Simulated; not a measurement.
# InCu2: a trial structure relaxed, part 2 of 2

Aim: relax InCu2 from this start, TbCd2 type (P6/mmm, No. 191), and see where it ends.

DFT PBE, scalar-relativistic, plane waves, PAW. Earlier steps stand in the parts before.

### Step 4. Relaxing cell and atoms

input.yaml reads:

```yaml
crystal:
  lattice:
    - [4.3910128191, 0.0, 0.0]
    - [-2.1955064095, 3.8027286497, 0.0]
    - [0.0, 0.0, 2.7900082014]
  atoms:
    - { symbol: In, position: [0.0, 0.0, 0.0] }
    - { symbol: Cu, position: [0.3333333333, 0.6666666667, 0.5] }
    - { symbol: Cu, position: [0.6666666667, 0.3333333333, 0.5] }
basis:
  ecutwfc: 420
kpoints:
  mp_grid: { grid: [12, 12, 16] }
hamiltonian:
  xc: pbe
scf:
  occupations: { method: gaussian, width: 0.1 }
output:
  forces: true
  stress: true
  eigenvalues: true
  write_density: true
  write_potential: true
  elf: true
  volumetric_format: npy
relax:
  adjacent_minimum: "off"
  f_tol: 0.01
  max_steps: 80
  cell: { stress_tol: 0.05 }
```

Command:

```
$ dft run input.yaml --threads 1 --pin off --max-ram 2560MiB --backend cpu --events-out ev --progress --plain --runs-dir out
```

The program printed:

```text
Warning: RAYON_NUM_THREADS=1 ignored (pool sized by the plan → 1); use --threads N
Engine: dft, x86_64-unknown-linux-gnu
Pseudopotentials: kind: paw
Pseudopotential: In, paw, valence charge 13, recommended cutoff 420 eV (normal), In.paw
Pseudopotential: Cu, paw, valence charge 19, recommended cutoff 420 eV (normal), Cu.paw
Functional definition: PBE
  parameter kappa = 0.804
  parameter beta = 0.06672455060314922
  exchange = pbe_x(kappa = kappa, mu = beta*pi^2/3)
  correlation = pbe_c(beta = beta)
Crystal: 3 atoms, lattice volume = 46.587 Å³
Basis set: ecut = 420 eV, 915 PW (Γ), exchange–correlation on 60×60×40 points (8 copies of the dense FFT grid, shifted against one another)
Bands: 31, of which v1, the nominal top of the filled ones, is band 26 counted from 1 (25 counted from 0)
Symmetry: 24 space group operations
Space group: P6/mmm (ITA 191), of the structure as read, at distance tolerance 3.6e-5 Å
k-points: 171 of 2304
Non-local potential: In, projectors of the file, l = 0: 2, l = 1: 2, l = 2: 2, l = 3: 2
Non-local potential: Cu, projectors of the file, l = 0: 3, l = 1: 2, l = 2: 3, l = 3: 1
PAW form: soft (Blöchl's): semilocal exchange-correlation on the pseudo side does not see the compensation charge
PAW one-centre angular grid: In, 590 points (default); XC on 64 Gauss nodes
PAW one-centre angular grid: Cu, 590 points (default); XC on 64 Gauss nodes
Initial density: superposition of atomic densities (neutral atoms: chi_scale 0, normalization atom), corrected by the library's trained network
Initial wavefunctions: pseudopotential atomic-orbital guess
Functional: x = pbe(κ = 0.804, μ = 0.2195149727645171), c = pbe(β = 0.06672455060314922)
SCF iter   1: F=—  HF=-18847.842733 eV  |F-HF|=—  |Δ(HF+E_count)|=         —  Δρ=1.79e-3  dr2=6.54e-4  ethr=1.77e-3  ⟨swp⟩=5.6  Hψ=18532  notcnv=0
preconditioner: auto → none  [metal: Δε(μ)=0.036 eV  Ē_g=11.903 eV  σ=0.100 eV  W_gap=0.20  n_scr=8 (ndim 8)  ℏωp=32.2 eV  f_vac=0.000  D(μ)=0.81/eV (n_scr^D=6)  sad-step TF]
SCF iter   2: F=—  HF=-18847.842843 eV  |F-HF|=—  |Δ(HF+E_count)|=   1.10e-4  Δρ=1.00e-3  dr2=2.51e-4  ethr=1.28e-6  ⟨swp⟩=2.2  Hψ=9761  notcnv=0
SCF iter   3: F=—  HF=-18847.842944 eV  |F-HF|=—  |Δ(HF+E_count)|=   1.01e-4  Δρ=3.55e-4  dr2=2.88e-5  ethr=4.92e-7  ⟨swp⟩=2.2  Hψ=7554  notcnv=0
SCF iter   4: F=—  HF=-18847.842940 eV  |F-HF|=—  |Δ(HF+E_count)|=   4.08e-6  Δρ=5.63e-5  dr2=8.30e-7  ethr=5.65e-8  ⟨swp⟩=2.3  Hψ=7842  notcnv=0
iter 5 did not close the SCF: its close was put off for the readings that it lacked (scf_convergence_deferred on its scf_iter line)
SCF iter   5: F=-18847.842940 eV  HF=-18847.842940 eV  |F-HF|=2.91e-8  |Δ(HF+E_count)|=   1.19e-7  Δρ=1.27e-5  dr2=3.97e-8  ethr=1.63e-9  ⟨swp⟩=2.0  Hψ=8079  notcnv=0
SCF iter   6: F=-18847.842940 eV  HF=-18847.842940 eV  |F-HF|=1.46e-8  |Δ(HF+E_count)|=   4.53e-8  Δρ=5.86e-6  dr2=1.52e-8  ethr=7.77e-11  ⟨swp⟩=7.9  Hψ=33738  notcnv=0
SCF 1 converged in 6 iterations: F = -18847.842940 eV  dr2 = 1.52e-8
relax step   1: F+E_penalty+E_count = -18847.84293989 eV  Δ(F+E_penalty+E_count) = +0.000e0 eV  max|allowed force component| = 8.635e-17 eV/Å  Δτ_max = 0.0000 Å  P = -0.490 GPa  Ω = 46.587 Å³  (6 SCF iters, dr2 threshold 1.00e-7 eV, accepted)
Crystal: 3 atoms, lattice volume = 46.564 Å³
Initial density: handed on by an earlier stage of this run
Initial wavefunctions: those handed on with the density
iter 1 solved again at ethr=7.00e-7 eV; its pass at ethr=3.10e-3 eV (dr2=3.57e-4 eV) is discarded
SCF iter   1: F=—  HF=-18847.854091 eV  |F-HF|=—  |Δ(HF+E_count)|=         —  Δρ=1.25e-3  dr2=3.60e-4  ethr=7.00e-7  ⟨swp⟩=2.2  Hψ=28531  notcnv=0
preconditioner: auto → none  [metal: Δε(μ)=0.009 eV  Ē_g=11.891 eV  σ=0.100 eV  W_gap=0.05  n_scr=8 (ndim 8)  ℏωp=32.2 eV  f_vac=0.000  D(μ)=1.07/eV (n_scr^D=6)]
SCF iter   2: F=—  HF=-18847.854048 eV  |F-HF|=—  |Δ(HF+E_count)|=   4.26e-5  Δρ=5.32e-4  dr2=6.50e-5  ethr=7.00e-7  ⟨swp⟩=1.9  Hψ=6882  notcnv=0
SCF iter   3: F=—  HF=-18847.854042 eV  |F-HF|=—  |Δ(HF+E_count)|=   6.65e-6  Δρ=2.21e-4  dr2=1.17e-5  ethr=1.27e-7  ⟨swp⟩=2.0  Hψ=6875  notcnv=0
iter 4 did not close the SCF: its close was put off for the readings that it lacked (scf_convergence_deferred on its scf_iter line)
SCF iter   4: F=-18847.854039 eV  HF=-18847.854039 eV  |F-HF|=8.22e-9  |Δ(HF+E_count)|=   2.51e-6  Δρ=1.82e-5  dr2=7.39e-8  ethr=2.29e-8  ⟨swp⟩=2.0  Hψ=7213  notcnv=0
iter 5 did not close the SCF: its close was put off for the readings that it lacked (scf_convergence_deferred on its scf_iter line)
SCF iter   5: F=-18847.854039 eV  HF=-18847.854039 eV  |F-HF|=2.63e-9  |Δ(HF+E_count)|=   2.31e-8  Δρ=6.58e-6  dr2=1.02e-8  ethr=1.45e-10  ⟨swp⟩=2.0  Hψ=8760  notcnv=0
SCF iter   6: F=-18847.854039 eV  HF=-18847.854039 eV  |F-HF|=7.28e-11  |Δ(HF+E_count)|=   1.26e-9  Δρ=1.15e-6  dr2=2.46e-10  ethr=1.99e-11  ⟨swp⟩=5.0  Hψ=30191  notcnv=0
SCF 2 converged in 6 iterations: F = -18847.854039 eV  dr2 = 2.46e-10
relax step   2: F+E_penalty+E_count = -18847.85403932 eV  Δ(F+E_penalty+E_count) = -1.110e-2 eV  max|allowed force component| = 3.701e-17 eV/Å  Δτ_max = 0.0000 Å  P = -0.199 GPa  Ω = 46.564 Å³  energy of the carried Pulay correction = +2.792e-5 eV  (6 SCF iters, dr2 threshold 3.00e-7 eV, accepted)
Crystal: 3 atoms, lattice volume = 46.534 Å³
iter 1 solved again at ethr=3.44e-7 eV; its pass at ethr=3.10e-3 eV (dr2=1.76e-4 eV) is discarded
SCF iter   1: F=—  HF=-18847.856756 eV  |F-HF|=—  |Δ(HF+E_count)|=         —  Δρ=9.02e-4  dr2=1.74e-4  ethr=3.44e-7  ⟨swp⟩=2.0  Hψ=28709  notcnv=0
preconditioner: auto → Kerker (q_TF=auto, 2.770 Å⁻¹)  [metal: Δε(μ)=0.041 eV  Ē_g=11.899 eV  σ=0.100 eV  W_gap=0.23  n_scr=20 (ndim 8)  ℏωp=32.2 eV  f_vac=0.000  D(μ)=1.06/eV (n_scr^D=6)]
SCF iter   2: F=—  HF=-18847.856733 eV  |F-HF|=—  |Δ(HF+E_count)|=   2.27e-5  Δρ=4.91e-4  dr2=6.44e-5  ethr=3.42e-7  ⟨swp⟩=1.0  Hψ=5304  notcnv=0
SCF iter   3: F=—  HF=-18847.856733 eV  |F-HF|=—  |Δ(HF+E_count)|=   5.20e-7  Δρ=2.41e-4  dr2=1.67e-5  ethr=1.26e-7  ⟨swp⟩=2.0  Hψ=6804  notcnv=0
SCF iter   4: F=—  HF=-18847.856730 eV  |F-HF|=—  |Δ(HF+E_count)|=   3.52e-6  Δρ=7.61e-5  dr2=2.88e-6  ethr=3.27e-8  ⟨swp⟩=2.0  Hψ=7247  notcnv=0
iter 5 did not close the SCF: its close was put off for the readings that it lacked (scf_convergence_deferred on its scf_iter line)
SCF iter   5: F=-18847.856729 eV  HF=-18847.856729 eV  |F-HF|=1.74e-7  |Δ(HF+E_count)|=   5.87e-7  Δρ=1.77e-5  dr2=1.95e-7  ethr=5.65e-9  ⟨swp⟩=1.3  Hψ=5422  notcnv=0
SCF iter   6: F=-18847.856729 eV  HF=-18847.856729 eV  |F-HF|=9.37e-9  |Δ(HF+E_count)|=   3.26e-8  Δρ=4.45e-6  dr2=1.01e-8  ethr=3.83e-10  ⟨swp⟩=6.1  Hψ=34073  notcnv=0
SCF 3 converged in 6 iterations: F = -18847.856729 eV  dr2 = 1.01e-8
relax step   3: F+E_penalty+E_count = -18847.85672929 eV  Δ(F+E_penalty+E_count) = -2.690e-3 eV  max|allowed force component| = 8.635e-17 eV/Å  Δτ_max = 0.0000 Å  P = +0.128 GPa  Ω = 46.534 Å³  energy of the carried Pulay correction = +5.484e-5 eV  (6 SCF iters, dr2 threshold 3.00e-7 eV, accepted)
Crystal: 3 atoms, lattice volume = 46.667 Å³
iter 1 solved again at ethr=4.82e-7 eV; its pass at ethr=3.10e-3 eV (dr2=2.46e-4 eV) is discarded
SCF iter   1: F=—  HF=-18847.856805 eV  |F-HF|=—  |Δ(HF+E_count)|=         —  Δρ=8.14e-4  dr2=2.25e-4  ethr=4.82e-7  ⟨swp⟩=2.0  Hψ=23443  notcnv=0
preconditioner: auto → Kerker (q_TF=auto, 2.769 Å⁻¹)  [metal: Δε(μ)=0.016 eV  Ē_g=11.884 eV  σ=0.100 eV  W_gap=0.09  n_scr=20 (ndim 8)  ℏωp=32.2 eV  f_vac=0.000  D(μ)=1.03/eV (n_scr^D=6)]
SCF iter   2: F=—  HF=-18847.856777 eV  |F-HF|=—  |Δ(HF+E_count)|=   2.75e-5  Δρ=1.96e-4  dr2=1.79e-5  ethr=4.42e-7  ⟨swp⟩=2.0  Hψ=6922  notcnv=0
SCF iter   3: F=—  HF=-18847.856759 eV  |F-HF|=—  |Δ(HF+E_count)|=   1.83e-5  Δρ=1.51e-4  dr2=1.15e-5  ethr=3.52e-8  ⟨swp⟩=2.0  Hψ=7126  notcnv=0
SCF iter   4: F=—  HF=-18847.856758 eV  |F-HF|=—  |Δ(HF+E_count)|=   1.54e-6  Δρ=4.38e-5  dr2=5.62e-7  ethr=2.26e-8  ⟨swp⟩=2.0  Hψ=6797  notcnv=0
iter 5 did not close the SCF: its close was put off for the readings that it lacked (scf_convergence_deferred on its scf_iter line)
SCF iter   5: F=-18847.856758 eV  HF=-18847.856758 eV  |F-HF|=3.14e-9  |Δ(HF+E_count)|=   2.06e-7  Δρ=1.29e-5  dr2=5.54e-8  ethr=1.10e-9  ⟨swp⟩=2.0  Hψ=7192  notcnv=0
SCF iter   6: F=-18847.856758 eV  HF=-18847.856758 eV  |F-HF|=1.42e-9  |Δ(HF+E_count)|=   1.52e-8  Δρ=2.72e-6  dr2=4.32e-9  ethr=1.09e-10  ⟨swp⟩=5.9  Hψ=31448  notcnv=0
SCF 4 converged in 6 iterations: F = -18847.856758 eV  dr2 = 4.32e-9
relax step   4: F+E_penalty+E_count = -18847.85675776 eV  Δ(F+E_penalty+E_count) = -2.847e-5 eV  max|allowed force component| = 5.705e-17 eV/Å  Δτ_max = 0.0000 Å  P = -0.073 GPa  Ω = 46.667 Å³  energy of the carried Pulay correction = -1.439e-5 eV  (6 SCF iters, dr2 threshold 1.97e-7 eV, accepted)
Crystal: 3 atoms, lattice volume = 46.627 Å³
iter 1 solved again at ethr=4.18e-8 eV; its pass at ethr=3.10e-3 eV (dr2=2.13e-5 eV) is discarded
SCF iter   1: F=—  HF=-18847.856796 eV  |F-HF|=—  |Δ(HF+E_count)|=         —  Δρ=2.50e-4  dr2=2.05e-5  ethr=4.18e-8  ⟨swp⟩=2.0  Hψ=22688  notcnv=0
preconditioner: auto → Kerker (q_TF=auto, 2.769 Å⁻¹)  [metal: Δε(μ)=0.021 eV  Ē_g=11.884 eV  σ=0.100 eV  W_gap=0.12  n_scr=20 (ndim 8)  ℏωp=32.2 eV  f_vac=0.000  D(μ)=1.04/eV (n_scr^D=6)]
SCF iter   2: F=—  HF=-18847.856799 eV  |F-HF|=—  |Δ(HF+E_count)|=   2.65e-6  Δρ=4.83e-5  dr2=1.19e-6  ethr=4.03e-8  ⟨swp⟩=2.0  Hψ=6853  notcnv=0
SCF iter   3: F=—  HF=-18847.856788 eV  |F-HF|=—  |Δ(HF+E_count)|=   1.06e-5  Δρ=3.66e-5  dr2=6.77e-7  ethr=2.33e-9  ⟨swp⟩=2.0  Hψ=6942  notcnv=0
SCF iter   4: F=—  HF=-18847.856788 eV  |F-HF|=—  |Δ(HF+E_count)|=   1.03e-7  Δρ=9.05e-6  dr2=2.28e-8  ethr=1.33e-9  ⟨swp⟩=2.0  Hψ=6949  notcnv=0
iter 5 did not close the SCF: its close was put off for the readings that it lacked (scf_convergence_deferred on its scf_iter line)
SCF iter   5: F=-18847.856788 eV  HF=-18847.856788 eV  |F-HF|=1.82e-11  |Δ(HF+E_count)|=   2.50e-8  Δρ=1.83e-6  dr2=9.76e-10  ethr=4.47e-11  ⟨swp⟩=2.0  Hψ=9646  notcnv=0
SCF iter   6: F=-18847.856788 eV  HF=-18847.856788 eV  |F-HF|=1.09e-11  |Δ(HF+E_count)|=  2.00e-10  Δρ=5.67e-7  dr2=1.19e-10  ethr=1.91e-12  ⟨swp⟩=4.0  Hψ=26755  notcnv=0
SCF 5 converged in 6 iterations: F = -18847.856788 eV  dr2 = 1.19e-10
relax step   5: F+E_penalty+E_count = -18847.85678807 eV  Δ(F+E_penalty+E_count) = -3.032e-5 eV  max|allowed force component| = 4.009e-17 eV/Å  Δτ_max = 0.0000 Å  P = +0.003 GPa  Ω = 46.627 Å³  energy of the carried Pulay correction = +7.143e-6 eV  (6 SCF iters, dr2 threshold 1.41e-8 eV, accepted)
Initial wavefunctions: pseudopotential atomic-orbital guess (no wavefunctions were taken with the density)
iter 1 solved again at ethr=6.17e-9 eV; its pass at ethr=3.10e-3 eV (dr2=3.15e-6 eV) is discarded
SCF iter   1: F=—  HF=-18847.856408 eV  |F-HF|=—  |Δ(HF+E_count)|=         —  Δρ=4.12e-4  dr2=1.80e-6  ethr=6.17e-9  ⟨swp⟩=4.0  Hψ=35666  notcnv=0
preconditioner: auto → Kerker (q_TF=auto, 2.769 Å⁻¹)  [metal: Δε(μ)=0.021 eV  Ē_g=11.885 eV  σ=0.100 eV  W_gap=0.12  n_scr=20 (ndim 8)  ℏωp=32.2 eV  f_vac=0.000  D(μ)=1.04/eV (n_scr^D=6)]
SCF iter   2: F=—  HF=-18847.856641 eV  |F-HF|=—  |Δ(HF+E_count)|=   2.32e-4  Δρ=2.11e-4  dr2=6.04e-7  ethr=3.54e-9  ⟨swp⟩=1.0  Hψ=5301  notcnv=0
SCF iter   3: F=—  HF=-18847.856715 eV  |F-HF|=—  |Δ(HF+E_count)|=   7.41e-5  Δρ=2.10e-5  dr2=6.51e-8  ethr=1.18e-9  ⟨swp⟩=2.0  Hψ=6905  notcnv=0
SCF iter   4: F=—  HF=-18847.856715 eV  |F-HF|=—  |Δ(HF+E_count)|=   2.10e-7  Δρ=2.18e-6  dr2=7.66e-10  ethr=1.28e-10  ⟨swp⟩=2.1  Hψ=7886  notcnv=0
SCF iter   5: F=—  HF=-18847.856715 eV  |F-HF|=—  |Δ(HF+E_count)|=   3.66e-9  Δρ=1.33e-6  dr2=1.11e-10  ethr=1.50e-12  ⟨swp⟩=2.0  Hψ=9609  notcnv=0
SCF iter   6: F=—  HF=-18847.856715 eV  |F-HF|=—  |Δ(HF+E_count)|=   2.14e-9  Δρ=3.82e-7  dr2=3.65e-11  ethr=1.00e-12  ⟨swp⟩=5.6  Hψ=23379  notcnv=0
SCF iter   7: F=-18847.856715 eV  HF=-18847.856715 eV  |F-HF|=3.64e-12  |Δ(HF+E_count)|=  3.64e-12  Δρ=4.16e-8  dr2=4.77e-13  ethr=1.00e-12  ⟨swp⟩=5.0  Hψ=21202  notcnv=0
SCF 6 converged in 7 iterations: F = -18847.856715 eV  dr2 = 4.77e-13
relax step   6: F+E_penalty+E_count = -18847.85671498 eV  Δ(F+E_penalty+E_count) = +7.309e-5 eV  max|allowed force component| = 6.168e-17 eV/Å  Δτ_max = 0.0000 Å  P = +0.006 GPa  Ω = 46.627 Å³  stress off target by 1.20e-2 GPa  SCF on the basis re-selected at this cell (its energy is not comparable with the rows above)  (7 SCF iters)
basis re-selected at this cell: Δ(F+E_penalty+E_count) = +7.309e-5 eV, ΔP = +0.002 GPa vs the last step (what re-selecting the basis moved, of the pressure what is left beyond the Pulay correction that the steps carried, after the strain that the cell walked since its last selection, with what the two solves' SCF thresholds leave and, on support functions, any second-order correction that the steps lacked; it is no measure of the basis error at this ecutwfc). This SCF's stress stands 1.20e-2 GPa from its target on what of the cell is left free (relax.cell.stress_tol is 5.00e-2 GPa) and its largest allowed force component is 6.17e-17 eV/Å (relax.f_tol is 1.00e-2 eV/Å): within both
SCF converged after 7 iterations
Free energy (F): -18847.856715 eV
Harris-Foulkes:  -18847.856715 eV  (|F-HF|=3.64e-12)
Internal energy: -18847.851527 eV  (E = F + TS)
E sigma→0 (E₀):  -18847.854121 eV
Entropy (-TS):   -0.005188 eV (-1.729 meV/atom)
Fermi energy:    14.741477 eV
--- Per-component energies (eV) ---
  E_band       = -778.731054
  E_kinetic    = 843.704970
  E_local      = -10143.441898  (includes V_loc(G=0)·N_el)
  E_nonlocal   = 1153.483051
  E_hartree    = 4458.588151
  E_xc         = -393.342312
  E_vxc        = -329.161151  (∫ρ·V_xc dr)
  E_paw        = -7487.968834  (= ΣΔE_a)
  E_vpaw       = -1220.492969  (= ΣTr[D̂ρ^β])
  E_aug_tail   = 0.000631  (compensation charges beyond the density's cutoff)
  E_ewald      = -7278.875288
  E_smearing   = -0.005188  (= −TS)
  E_closure    = -0.000000  (closes the sum)
  Σ components = -18847.856715   (vs F -18847.856715, Δ=0.00e0)
--- Forces (eV/Å), atoms counted from 1 ---
  atom   1  In     0.00000000     0.00000000     0.00000000
  atom   2  Cu     0.00000000    -0.00000000     0.00000000
  atom   3  Cu    -0.00000000     0.00000000     0.00000000
  max |Σ_I F_I| component: 9.25e-18 eV/Å
--- Stress (GPa, compression-positive) ---
        0.011999      -0.000000       0.000000
       -0.000000       0.011999       0.000000
        0.000000       0.000000      -0.006819
  P = ⅓ Tr σ = 0.0057 GPa (0.057 kbar)
--- Band table (eV; the first three rows and the last of 171) ---
  k-point 0: bands = ["-98.1559", "-98.1466", "-55.5743", "-55.5743", "-55.5252", "-55.5252", "-55.4922", "-55.4831", "-0.7210", "-0.1290", "-0.1290", "0.0675", "0.0675", "4.3896", "10.7424", "10.7424", "10.8789", "11.3057", "11.3057", "11.3892", "11.7360", "11.7360", "12.2600", "12.2600", "16.7198", "16.7198", "16.7596", "17.2778", "17.2778", "18.7902", "22.4920"]
  k-point 1: bands = ["-98.1559", "-98.1466", "-55.5743", "-55.5743", "-55.5252", "-55.5252", "-55.4928", "-55.4836", "-0.6849", "-0.1267", "-0.1267", "0.0489", "0.0489", "4.4626", "10.7710", "10.7710", "10.8959", "11.3043", "11.3043", "11.4323", "11.7146", "11.7146", "12.2443", "12.2443", "16.7897", "16.7897", "16.8019", "17.3557", "17.3557", "18.8245", "21.6659"]
  k-point 2: bands = ["-98.1558", "-98.1465", "-55.5742", "-55.5742", "-55.5251", "-55.5251", "-55.4943", "-55.4851", "-0.5821", "-0.1201", "-0.1201", "-0.0033", "-0.0033", "4.6826", "10.8518", "10.8518", "10.9414", "11.2978", "11.2978", "11.5566", "11.6582", "11.6582", "12.1996", "12.1996", "16.9318", "16.9993", "16.9993", "17.5826", "17.5826", "18.9294", "20.0317"]
  k-point 170: bands = ["-98.1505", "-98.1505", "-55.5779", "-55.5487", "-55.5487", "-55.5195", "-55.5013", "-55.5013", "-0.4135", "-0.4135", "-0.0367", "-0.0367", "0.2705", "9.7425", "10.2006", "10.7709", "10.7709", "11.0660", "11.0660", "12.0652", "12.3030", "12.3030", "12.5052", "12.5579", "14.6373", "14.9373", "14.9373", "15.2358", "15.2358", "23.5588", "24.6490"]
--- Relaxed structure (5 steps of the walk, 5 accepted, 1 SCFs on fresh bases) ---
  F+E_penalty+E_count = -18847.85671498 eV   max|allowed force component| = 6.168e-17 eV/Å   (the final SCF, on the basis selected at the relaxed cell)
  cell:  # Å, volume = 46.6266 Å³
    - [4.335267698536703, -2.850102907344338e-11, 7.4425032676988785e-34]
    - [-2.167633849243669, 3.754451959153133, -1.254126844093688e-33]
    - [4.728896500887678e-34, -6.471121527530507e-34, 2.864651110998732]
  atoms:
    - { symbol: In, position: [5.612587063903336e-35, -1.0551249954414756e-36, 2.0590230357872116e-84] }
    - { symbol: Cu, position: [0.3333333333333333, 0.6666666666666667, 0.5] }
    - { symbol: Cu, position: [0.6666666666666665, 0.3333333333333333, 0.5] }
```

Run time: 68 s. Hardware: 1 thread of Intel Xeon Platinum 8488C (Sapphire Rapids), shared host; peak memory 0.54 GiB.

Relaxation path:

| step | E - E(step 1) (eV/cell) | largest force component (eV/Å) | pressure (GPa) | volume (Å³) |
| --- | --- | --- | --- | --- |
| 1 | 0.0000 | 0.0000 | -0.49 | 46.59 |
| 2 | -0.0111 | 0.0000 | -0.20 | 46.56 |
| 3 | -0.0138 | 0.0000 | 0.13 | 46.53 |
| 4 | -0.0138 | 0.0000 | -0.07 | 46.67 |
| 5 | -0.0138 | 0.0000 | 0.00 | 46.63 |
| 6 | -0.0138 | 0.0000 | 0.01 | 46.63 |

Step 1 is the start. Step 6 repeats the geometry before it on a plane-wave basis chosen anew for that cell, so its energy need not be comparable with the rows above.

|  | before | after | change |
| --- | --- | --- | --- |
| a (Å) | 4.391 | 4.335 | -1.3 % |
| b (Å) | 4.391 | 4.335 | -1.3 % |
| c (Å) | 2.790 | 2.865 | +2.7 % |
| volume (Å³/atom) | 15.53 | 15.54 | +0.1 % |
| shortest distance (Å) | 2.535 | 2.503 | -1.3 % |
| space group (0.01 Å) | P6/mmm | P6/mmm | same |

Forces and stress were held to the start's 24 operations: a distortion of lower symmetry was not tested.

Density in a lattice plane of the grid's cell (edges 4.34 and 4.34 Å, at 0.500 of the third edge), which holds Cu.

Ten even steps from ' ' (0.17 e/Å³) to '@' (52.38 e/Å³):
```
                                                
                                                
                                                
                ......                          
              ::--==--..                        
            ::++%%%%==..                        
          ..==%%@@##--                          
          ..==++++--..                          
          ....::..                              
                                                
                                ..::....        
                            ..--++++==..        
                            --##@@%%==..        
                          ..==%%%%++::          
                          ..--==--::            
                            ......              
                                                
                                                
                                                
                                                
```
Columns run along the first of these edges and rows up along the second, over one cell in 24 and 20 even steps from the bottom left corner. Atoms in the plane (fractional): Cu at (0.33, 0.67), Cu at (0.67, 0.33).

ELF in the same plane.

Ten even steps from '0' (0.16) to '9' (0.87):
```
111222111000000112222111
112221100000000011222111
222110000000000011222211
221100001221000011222222
221000135652100012222222
210001379962000011111112
110002699841000111000011
100013677410001100000001
100012332100010000000000
100000100000100000100000
100000000001000123321000
110000000110001477631000
111000011100014899620001
221111111000026997310001
222222221000125653100012
222222211000012210000112
211222211000000000001122
111122211000000000112221
111122221100000011122211
111122221111111112222111
```
Columns run along the first of these edges and rows up along the second, over one cell in 24 and 20 even steps from the bottom left corner. Atoms in the plane (fractional): Cu at (0.33, 0.67), Cu at (0.67, 0.33).

Both are smooth fields of the valence electrons: close to the nuclei they are not physical.

### Step 5. Results

The summary covers parts 1 to 2. Changes of volume or cell count from the first structure of part 1.

Formation energies count from the elements, computed with the same settings in runs not shown here.

```
                          quantity                                                                       value
                              cell  a = 4.335 Å, b = 4.335 Å, c = 2.865 Å, α = 90.00°, β = 90.00°, γ = 120.00°
                       space group                                                            P6/mmm (No. 191)
                            volume                                                               15.54 Å³/atom
                   gap on the mesh                                                                none (metal)
formation energy from the elements                                                              +0.114 eV/atom
```

**Reading.** The space group stayed P6/mmm, and from the first guess the volume went from 13.41 to 15.54 Å³/atom. The formation energy of +0.11 eV/atom is positive, so the elements lie lower than this structure; another structure of the compound can lie lower.
